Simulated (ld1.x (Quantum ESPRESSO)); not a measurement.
# A PAW potential for Cs, from input to tests

Task: generate the file, and judge it by its errors in other configurations, its logarithmic derivatives, its ghosts and its cutoff.

Method: ld1.x (Quantum ESPRESSO) 7.5, PBE, scalar-relativistic.

3 further runs of the same task are left out: 3 that didn't finish.

## Step 1: Settings

The settings as typed:

- element: caesium (Cs, Z = 55)
- type: PAW
- frozen core: [Kr] 4d10
- valence charge: 9
- reference configuration: 5s2 5p6 5d0 6s1 6p0
- partial waves: 5s (bound): rcut 2.60, rcutus 3.45 bohr; 6s (bound): rcut 2.60, rcutus 3.45 bohr; 5p (bound): rcut 3.35, rcutus 3.65 bohr; 6p (bound, empty): rcut 3.35, rcutus 3.65 bohr; 5d (bound, empty): rcut 4.00, rcutus 4.55 bohr; 5d channel at 0.37 Ry: rcut 4.00, rcutus 4.55 bohr
- local potential: all-electron potential smoothed inside 2.75 bohr (lloc = -1)
- core correction: Bessel-smoothed model core inside 2.55 bohr
- augmentation charge: BESSEL, radius 2.30 bohr

An earlier all-electron run gives the scale for the radii.

All-electron outer shells of the reference configuration (PBE, scalar-relativistic, ld1.x):

```json
{"shell": "4p", "level (eV)": "-160.81", "outermost node (bohr)": "0.36", "outermost maximum (bohr)": "0.67"}
{"shell": "4d", "level (eV)": "-74.25", "outermost node (bohr)": "0.33", "outermost maximum (bohr)": "0.72"}
{"shell": "5s", "level (eV)": "-26.73", "outermost node (bohr)": "0.82", "outermost maximum (bohr)": "1.54"}
{"shell": "5p", "level (eV)": "-13.52", "outermost node (bohr)": "0.89", "outermost maximum (bohr)": "1.79"}
{"shell": "6s", "level (eV)": "-2.09", "outermost node (bohr)": "2.11", "outermost maximum (bohr)": "4.80"}
{"shell": "6p", "level (eV)": "-0.74", "outermost node (bohr)": "2.61", "outermost maximum (bohr)": "6.72"}
{"shell": "5d", "level (eV)": "-0.38", "outermost node (bohr)": "1.06", "outermost maximum (bohr)": "3.51"}
```

## Step 2: The generation run

File Cs.in:

```
 &input
   title='Cs', zed=55., rel=1, dft='PBE', iswitch=3,
   config='[Xe] 5d0 6s1 6p0',
   nld=3, rlderiv=4.95, eminld=-4.0, emaxld=5.0, deld=0.02
 /
 &inputp
   pseudotype=3, lpaw=.true., tm=.true., lloc=-1, rcloc=2.75,
   nlcc=.true., new_core_ps=.true., rcore=2.55,
   which_augfun='BESSEL', rmatch_augfun=2.30,
   file_pseudopw='Cs.UPF', file_wfcaegen='ae.wfc', file_wfcncgen='nc.wfc', file_beta='beta', file_chi='chi', file_wfcusgen='us.wfc'
 /
6
5S  1  0   2.00   0.00  2.60  3.45  0.0
6S  2  0   1.00   0.00  2.60  3.45  0.0
5P  2  1   6.00   0.00  3.35  3.65  0.0
6P  3  1   0.00   0.00  3.35  3.65  0.0
5D  3  2   0.00   0.00  4.00  4.55  0.0
5D  3  2   0.00   0.37  4.00  4.55  0.0
 &test
   configts(1)='5s2 5p6 5d0 6s1 6p0'
 /
```

The run is started by

```sh
ld1.x < Cs.in > Cs.out
```

Output in Cs.out (without the banner and most projector matrices):

```text
     Program LD1 v.7.5
     --------------------------- All-electron run ----------------------------

     Cs
     scalar relativistic calculation

     atomic number is 55.00
     dft =PBE   lsd =0 sic =0 latt =0  beta=0.20 tr2=1.0E-14
     Exchange-correlation= PBE
                           (   1   4   3   4   0   0   0)
     mesh =1251 r(mesh) = 101.25750 a.u. xmin = -7.00 dx = 0.01250
     1 Ry =  13.60569312 eV, c = 137.03599908

     n l     nl                  e(Ry)          e(Ha)          e(eV)
     1 0     1S 1( 2.00)     -2631.2632     -1315.6316    -35800.1590
     2 0     2S 1( 2.00)      -412.7392      -206.3696     -5615.6028
     2 1     2P 1( 6.00)      -370.2338      -185.1169     -5037.2869
     3 0     3S 1( 2.00)       -85.8062       -42.9031     -1167.4532
     3 1     3P 1( 6.00)       -72.1296       -36.0648      -981.3729
     4 0     4S 1( 2.00)       -16.1912        -8.0956      -220.2926
     4 1     4P 1( 6.00)       -11.8194        -5.9097      -160.8113
     3 2     3D 1(10.00)       -52.0614       -26.0307      -708.3317
     5 0     5S 1( 2.00)        -1.9647        -0.9824       -26.7316
     5 1     5P 1( 6.00)        -0.9935        -0.4968       -13.5178
     4 2     4D 1(10.00)        -5.4572        -2.7286       -74.2490
     5 2     5D 1( 0.00)        -0.0282        -0.0141        -0.3837
     6 0     6S 1( 1.00)        -0.1533        -0.0767        -2.0862
     6 1     6P 1( 0.00)        -0.0543        -0.0271        -0.7384

     final scf error:  6.5E-15 reached in  27 iterations

     Etot =  -15573.867606 Ry,   -7786.933803 Ha, -211893.263387 eV

     Ekin =   16409.340735 Ry,    8204.670368 Ha,  223260.454391 eV
     Encl =  -37688.139950 Ry,  -18844.069975 Ha, -512773.266540 eV
     Eh   =    6088.920038 Ry,    3044.460019 Ha,   82843.977482 eV
     Exc  =    -383.988428 Ry,    -191.994214 Ha,   -5224.428720 eV

     normalization and overlap integrals

     s(1S/1S) =  1.000000  <r> =   0.0261  <r2> =    0.0009  r(max) =   0.0169
     s(2S/2S) =  1.000000  <r> =   0.1121  <r2> =    0.0148  r(max) =   0.0947
     s(2P/2P) =  1.000000  <r> =   0.0982  <r2> =    0.0118  r(max) =   0.0765
     s(3S/3S) =  1.000000  <r> =   0.2990  <r2> =    0.1022  r(max) =   0.2739
     s(3P/3P) =  1.000000  <r> =   0.2970  <r2> =    0.1023  r(max) =   0.2672
     s(4S/4S) =  1.000000  <r> =   0.6947  <r2> =    0.5447  r(max) =   0.6409
     s(4P/4P) =  1.000000  <r> =   0.7394  <r2> =    0.6221  r(max) =   0.6738
     s(3D/3D) =  1.000000  <r> =   0.2736  <r2> =    0.0884  r(max) =   0.2215
     s(5S/5S) =  1.000000  <r> =   1.7413  <r2> =    3.4190  r(max) =   1.5375
     s(5P/5P) =  1.000000  <r> =   2.0872  <r2> =    4.9775  r(max) =   1.7863
     s(4D/4D) =  1.000000  <r> =   0.8366  <r2> =    0.8151  r(max) =   0.7172
     s(5D/5D) =  1.000000  <r> =   6.2222  <r2> =   50.4685  r(max) =   3.5084
     s(6S/6S) =  1.000000  <r> =   5.6889  <r2> =   36.9488  r(max) =   4.7954
     s(6P/6P) =  1.000000  <r> =   8.0986  <r2> =   75.1784  r(max) =   6.7205

     ------------------------ End of All-electron run ------------------------

     --------------------- Generating PAW atomic setup --------------------

      Generating local potential from pseudized AE potential:
      Matching radius rcloc =   2.7500

      Local pseudo, rcloc= 2.767 Estimated cut-off energy=     3.29 Ry

      Computing core charge for nlcc:

       r > 2.57 : true rho core
      Core charge pseudized with two Bessel functions
      Integrated core pseudo-charge :   0.46
      Wfc-us  5S rcutus= 3.465  Estimated cut-off energy=     4.82 Ry
      Wfc-us  6S rcutus= 3.465  Estimated cut-off energy=     9.81 Ry
      Wfc-us  5P rcutus= 3.642  Estimated cut-off energy=     6.51 Ry
      Wfc-us  6P rcutus= 3.642  Estimated cut-off energy=    12.18 Ry
      Wfc-us  5D rcutus= 4.562  Estimated cut-off energy=     5.36 Ry
      Wfc-us  5D rcutus= 4.562  Estimated cut-off energy=     8.93 Ry

     Required augmentation: BESSEL   radius:    2.300000
     Suggested rho cutoff for augmentation:  18.41 Ry

     Estimated PAW energy = -415.699040 Ryd

     The PAW screened D coefficients
     0.48195     1.50765     0.00000     0.00000     0.00000     0.00000
     1.50765     1.17565     0.00000     0.00000     0.00000     0.00000
     0.00000     0.00000    -0.26659     0.28327     0.00000     0.00000
     0.00000     0.00000     0.28327     0.12892     0.00000     0.00000
     0.00000     0.00000     0.00000     0.00000    -0.00842     0.01906
     0.00000     0.00000     0.00000     0.00000     0.01906     0.02559

     The PAW descreened D coefficients (US)
     1.95835     0.01561     0.00000     0.00000     0.00000     0.00000
     0.01561    -0.38271     0.00000     0.00000     0.00000     0.00000
     0.00000     0.00000     1.93636    -0.35334     0.00000     0.00000
     0.00000     0.00000    -0.35334    -0.53251     0.00000     0.00000
     0.00000     0.00000     0.00000     0.00000     0.49961     0.42491
     0.00000     0.00000     0.00000     0.00000     0.42491     0.30046

     ------------------- End of pseudopotential generation -------------------

     [... the all-electron block is printed once more ...]


     Computing logarithmic derivative in   4.94777
     Computing logarithmic derivative in   4.94777
     Computing the partial wave expansion
     R is outside the sphere for l=    0 j= 0.00
     R is outside the sphere for l=    0 j= 0.00
     R is outside the sphere for l=    1 j= 0.00
     R is outside the sphere for l=    1 j= 0.00
     R is outside the sphere for l=    2 j= 0.00
     R is outside the sphere for l=    2 j= 0.00

     ---------------------- Testing the pseudopotential ----------------------

     Cs
     scalar relativistic calculation

     atomic number is 55.00   valence charge is  9.00
     dft = SLA  PW   PBX  PBC   lsd =0 sic =0 latt =0  beta=0.20 tr2=1.0E-14
     mesh =1251 r(mesh) = 101.25750 xmin = -7.00 dx = 0.01250

     n l     nl             e AE (Ry)        e PS (Ry)    De AE-PS (Ry)
     1 0     5S   1( 2.00)       -1.96474       -1.96473       -0.00001
     2 1     5P   1( 6.00)       -0.99354       -0.99353       -0.00001
     3 2     5D   1( 0.00)       -0.02820       -0.02820       -0.00000
     2 0     6S   1( 1.00)       -0.15333       -0.15333       -0.00000
     3 1     6P   1( 0.00)       -0.05427       -0.05427       -0.00000

     eps = 8.9E-17  iter =  6

     Etot =  -15573.867606 Ry,   -7786.933803 Ha, -211893.263387 eV
     Etotps =  -415.699036 Ry,    -207.849518 Ha,   -5655.873511 eV

     Ekin =      73.197510 Ry,      36.598755 Ha,     995.902852 eV
     Encl =    -137.164965 Ry,     -68.582483 Ha,   -1866.224428 eV
     Ehrt =      32.256877 Ry,      16.128438 Ha,     438.877168 eV
     Ecxc =    -383.988457 Ry,    -191.994228 Ha,   -5224.429103 eV
     (Ecc =      -0.220569 Ry,      -0.110285 Ha,      -3.001001 eV)

     ---------------------- End of pseudopotential test ----------------------
```

Wall time 1.4 s (1 thread, shared host). (Generation and the later configuration tests together.)

Partial waves on a coarse radial grid (AE all-electron, PS pseudo):

```
r (bohr)    6p AE    6p PS    5s AE   5s PS
   0.228  -0.0516  -0.0222   0.3109  0.1811
   0.455   0.0587  -0.0829  -0.3703  0.3492
   0.682   0.0654  -0.1675  -0.3260  0.4943
   0.910  -0.0131  -0.2562   0.2075  0.6080
   1.138  -0.0886  -0.3281   0.6405  0.6841
   1.365  -0.1319  -0.3669   0.8500  0.7204
   1.592  -0.1435  -0.3656   0.8889  0.7188
   1.820  -0.1307  -0.3253   0.8268  0.6838
   2.047  -0.1019  -0.2561   0.7183  0.6230
   2.275  -0.0636  -0.1711   0.5966  0.5446
   2.502  -0.0211  -0.0851   0.4812  0.4585
   2.730   0.0229  -0.0079   0.3796  0.3725
   2.958   0.0659   0.0552   0.2949  0.2937
   3.185   0.1068   0.1046   0.2268  0.2268
   3.412   0.1450   0.1449   0.1730  0.1730
   3.640   0.1804   0.1804   0.1309  0.1309
   3.868   0.2126   0.2126   0.0986  0.0986
   4.095   0.2416   0.2416   0.0740  0.0740
   4.322   0.2677   0.2677   0.0554  0.0554
   4.550   0.2910   0.2910   0.0413  0.0413
   4.778   0.3117   0.3117   0.0307  0.0307
   5.005   0.3297   0.3297   0.0229  0.0229
   5.232   0.3451   0.3451   0.0170  0.0170
   5.460   0.3579   0.3579   0.0126  0.0126
   5.688   0.3683   0.3683   0.0093  0.0093
   5.915   0.3762   0.3762   0.0069  0.0069
```

## Step 3: Testing the new file in other configurations

File Cs.test.in:

```
 &input
   title='Cs', zed=55., rel=1, dft='PBE', iswitch=2,
   config='[Xe] 5d0 6s1 6p0'
 /
 &test
   file_pseudo='Cs.UPF', nconf=8,
   configts(1)='5s2 5p6 5d0 6s1 6p0',
   configts(2)='5s2 5p6 5d0 6s0 6p0',
   configts(3)='5s2 5p6 5d0 6s0.5 6p0',
   configts(4)='5s2 5p6 5d0 6s0 6p1',
   configts(5)='5s2 5p5 5d0 6s1 6p0',
   configts(6)='5s1 5p6 5d0 6s1 6p0',
   configts(7)='5s2 5p6 5d0.5 6s0.5 6p0',
   configts(8)='5s2 5p6 5d1 6s0 6p0'
 /
```

The run is started by

```sh
ld1.x < Cs.test.in > Cs.test.out
```

Cs.test.out, the pseudopotential blocks:

```text
     ---------------------- Testing the pseudopotential ----------------------

     Cs
     scalar relativistic calculation

     atomic number is 55.00   valence charge is  9.00
     dft =SLA  PW   PBX  PBC   lsd =0 sic =0 latt =0  beta=0.20 tr2=1.0E-14
     mesh =1251 r(mesh) = 101.25750 xmin = -7.00 dx = 0.01250

     n l     nl             e AE (Ry)        e PS (Ry)    De AE-PS (Ry)
     1 0     5S   1( 2.00)       -1.96474       -1.96473       -0.00001
     2 1     5P   1( 6.00)       -0.99354       -0.99353       -0.00001
     3 2     5D   1( 0.00)       -0.02820       -0.02820       -0.00000
     2 0     6S   1( 1.00)       -0.15333       -0.15333       -0.00000
     3 1     6P   1( 0.00)       -0.05427       -0.05427       -0.00000

     eps = 8.6E-17  iter =  6

     Etot =  -15573.867606 Ry,   -7786.933803 Ha, -211893.263388 eV
     Etotps =  -415.699036 Ry,    -207.849518 Ha,   -5655.873511 eV

     Ekin =      73.197510 Ry,      36.598755 Ha,     995.902852 eV
     Encl =    -137.164965 Ry,     -68.582483 Ha,   -1866.224428 eV
     Ehrt =      32.256877 Ry,      16.128438 Ha,     438.877168 eV
     Ecxc =    -383.988457 Ry,    -191.994228 Ha,   -5224.429103 eV
     (Ecc =      -0.220569 Ry,      -0.110285 Ha,      -3.001001 eV)

     ---------------------- End of pseudopotential test ----------------------

     ---------------------- Testing the pseudopotential ----------------------

     Cs
     [...]
     n l     nl             e AE (Ry)        e PS (Ry)    De AE-PS (Ry)
     1 0     5S   1( 2.00)       -2.34740       -2.34771        0.00030
     2 1     5P   1( 6.00)       -1.37222       -1.37240        0.00018
     3 2     5D   1( 0.00)       -0.32319       -0.32265       -0.00054
     2 0     6S   1( 0.00)       -0.41445       -0.41438       -0.00007
     3 1     6P   1( 0.00)       -0.25144       -0.25210        0.00066

     eps = 6.5E-15  iter = 10

     Etot =  -15573.583621 Ry,   -7786.791811 Ha, -211889.399574 eV
     Etotps =  -415.415046 Ry,    -207.707523 Ha,   -5652.009634 eV
     dEtot_ae =       0.283985 Ry
     dEtot_ps =       0.283990 Ry,   Delta E=      -0.000005 Ry

     [...]
     ---------------------- End of pseudopotential test ----------------------

     ---------------------- Testing the pseudopotential ----------------------

     Cs
     [...]
     n l     nl             e AE (Ry)        e PS (Ry)    De AE-PS (Ry)
     1 0     5S   1( 2.00)       -2.14318       -2.14330        0.00012
     2 1     5P   1( 6.00)       -1.17062       -1.17070        0.00008
     3 2     5D   1( 0.00)       -0.16437       -0.16416       -0.00021
     2 0     6S   1( 0.50)       -0.28179       -0.28178       -0.00001
     3 1     6P   1( 0.00)       -0.15685       -0.15693        0.00008

     eps = 7.5E-15  iter =  9

     Etot =  -15573.759516 Ry,   -7786.879758 Ha, -211891.792741 eV
     Etotps =  -415.590936 Ry,    -207.795468 Ha,   -5654.402738 eV
     dEtot_ae =       0.108090 Ry
     dEtot_ps =       0.108100 Ry,   Delta E=      -0.000009 Ry

     [...]
     ---------------------- End of pseudopotential test ----------------------

     ---------------------- Testing the pseudopotential ----------------------

     Cs
     [...]
     n l     nl             e AE (Ry)        e PS (Ry)    De AE-PS (Ry)
     1 0     5S   1( 2.00)       -2.05745       -2.05793        0.00048
     2 1     5P   1( 6.00)       -1.08389       -1.08397        0.00008
     3 2     5D   1( 0.00)       -0.08136       -0.08096       -0.00041
     2 0     6S   1( 0.00)       -0.19841       -0.19818       -0.00023
     3 1     6P   1( 1.00)       -0.09521       -0.09520       -0.00002

     eps = 3.8E-15  iter = 22

     Etot =  -15573.766826 Ry,   -7786.883413 Ha, -211891.892202 eV
     Etotps =  -415.598351 Ry,    -207.799175 Ha,   -5654.503620 eV
     dEtot_ae =       0.100780 Ry
     dEtot_ps =       0.100685 Ry,   Delta E=       0.000095 Ry

     [...]
     ---------------------- End of pseudopotential test ----------------------
```

4 tests gave no usable energy difference (5s2 5p5 5d0 6s1 6p0; 5s1 5p6 5d0 6s1 6p0; 5s2 5p6 5d0.5 6s0.5 6p0; 5s2 5p6 5d1 6s0 6p0); the test run stopped with "negative rho".

Excitation and ionisation energies from 5s2 5p6 5d0 6s1 6p0, with the error of the potential.

| valence configuration | charge | ΔE all-electron (eV) | error AE − PS (meV) |
| --- | --- | --- | --- |
| 5s2 5p6 5d0 6s0 6p0 | +1 | 3.864 | -0.1 |
| 5s2 5p6 5d0 6s0.5 6p0 | +0.5 | 1.471 | -0.1 |
| 5s2 5p6 5d0 6s0 6p1 | 0 | 1.371 | +1.3 |

## Step 4: Logarithmic derivatives

Taken from the files of the generation run. The phase is arctan(r·u′/u) with u = r·R, unwrapped, with energies in Ry. A pole is an energy at which the radial function vanishes at the test radius. The pseudo phase is shifted by a multiple of π to meet the all-electron one at the reference energy. Levels narrower than the energy grid can be missing from the poles. Where the grid stepped over a known ghost or core level, its pole and its step of π were put in at the level's energy. Left out: p, where the overlap operator is not positive , so their phases aren't trusted. The last column is the largest difference on the grid between −1 and +1 Ry.

| channel | radius (bohr) | reference (Ry) | poles AE | poles PS | window around the reference with phases within 0.05 rad (Ry) | largest difference near zero (rad) |
| --- | --- | --- | --- | --- | --- | --- |
| s | 4.95 | -0.15 | 0.45, 2.97 | 0.46, 3.12 | below 1.3 | 0.003 |
| d | 4.95 | -0.03 | 0.22, 1.95, 4.82 | -0.05, 0.22, 2.48 | -0.1 to 0.8 | 3.140 |

Phases (rad) along the scan:

```
E (Ry)    d AE    d PS    s AE    s PS
 -4.00   1.470   4.611   1.466   1.466
 -3.52   1.463   4.604   1.458   1.458
 -3.04   1.455   4.596   1.449   1.449
 -2.56   1.444   4.585   1.436   1.436
 -2.08   1.430   4.571   1.415   1.415
 -1.60   1.410   4.551   1.395   1.395
 -1.12   1.377   4.518   1.348   1.348
 -0.64   1.310   4.448   1.227   1.227
 -0.16   0.921   4.053  -0.030  -0.030
  0.32  -1.666  -1.666  -1.508  -1.507
  0.80  -2.313  -2.234  -1.688  -1.686
  1.28  -4.458  -4.340  -1.976  -1.949
  1.76  -4.672  -4.605  -4.193  -4.082
  2.24  -4.766  -4.686  -4.589  -4.567
  2.72  -4.888  -4.734  -4.682  -4.666
  3.20  -5.824  -4.774  -4.738  -4.720
  3.68  -7.644  -4.820  -4.796  -4.765
  4.16  -7.782  -4.895  -4.911  -4.826
  4.64  -7.838  -5.103  -6.004  -4.975
```

## Step 5: Plane-wave convergence, by spherical Bessel functions

This step uses the generator's waves and projectors in a separate script. Basis: spherical Bessel functions vanishing at 20 bohr, q² up to the cutoff; potential fixed at the reference.

No cutoffs are read. The overlap operator is not positive in p (lowest eigenvalue -0.457), so the test is not defined there. Ghost test: ghost state, bound below the all-electron valence or empty levels of the same l: d at -0.72 eV (p not tested).

## Step 6: Outcome

```
                                                quantity                                                 value
                                                 cutoffs                                        not determined
                                            bound ghosts                                         d at -0.72 eV
                            largest test error (AE − PS)  +1.3 meV, for 5s2 5p6 5d0 6s0 6p1 (4 tests unsolved)
largest phase difference near zero energy, channels read                                             3.140 rad
         lowest eigenvalue of the overlap (Bessel basis)                                            -0.457 (p)
```

In words: A bound ghost (d) makes it unfit for use: electrons can fall into a state that the atom doesn't have. The overlap operator is not positive definite in p, so a plane-wave run would break down once the basis is large enough. By total energies transferability is very good where solved: the largest error is 1.3 meV on 1.4 eV, for 5s2 5p6 5d0 6s0 6p1. Atomic tests can pass in spite of a ghost, since they solve only for the levels asked. The test run broke off, so later configurations gave nothing; the verdict rests on few tests. No cutoffs are read. Of the channels read, d scatters worst near zero energy, by up to 3.14 rad. A step near π is an extra or missing state, not a misfit of shape. All of this concerns the isolated atom, not yet a solid.
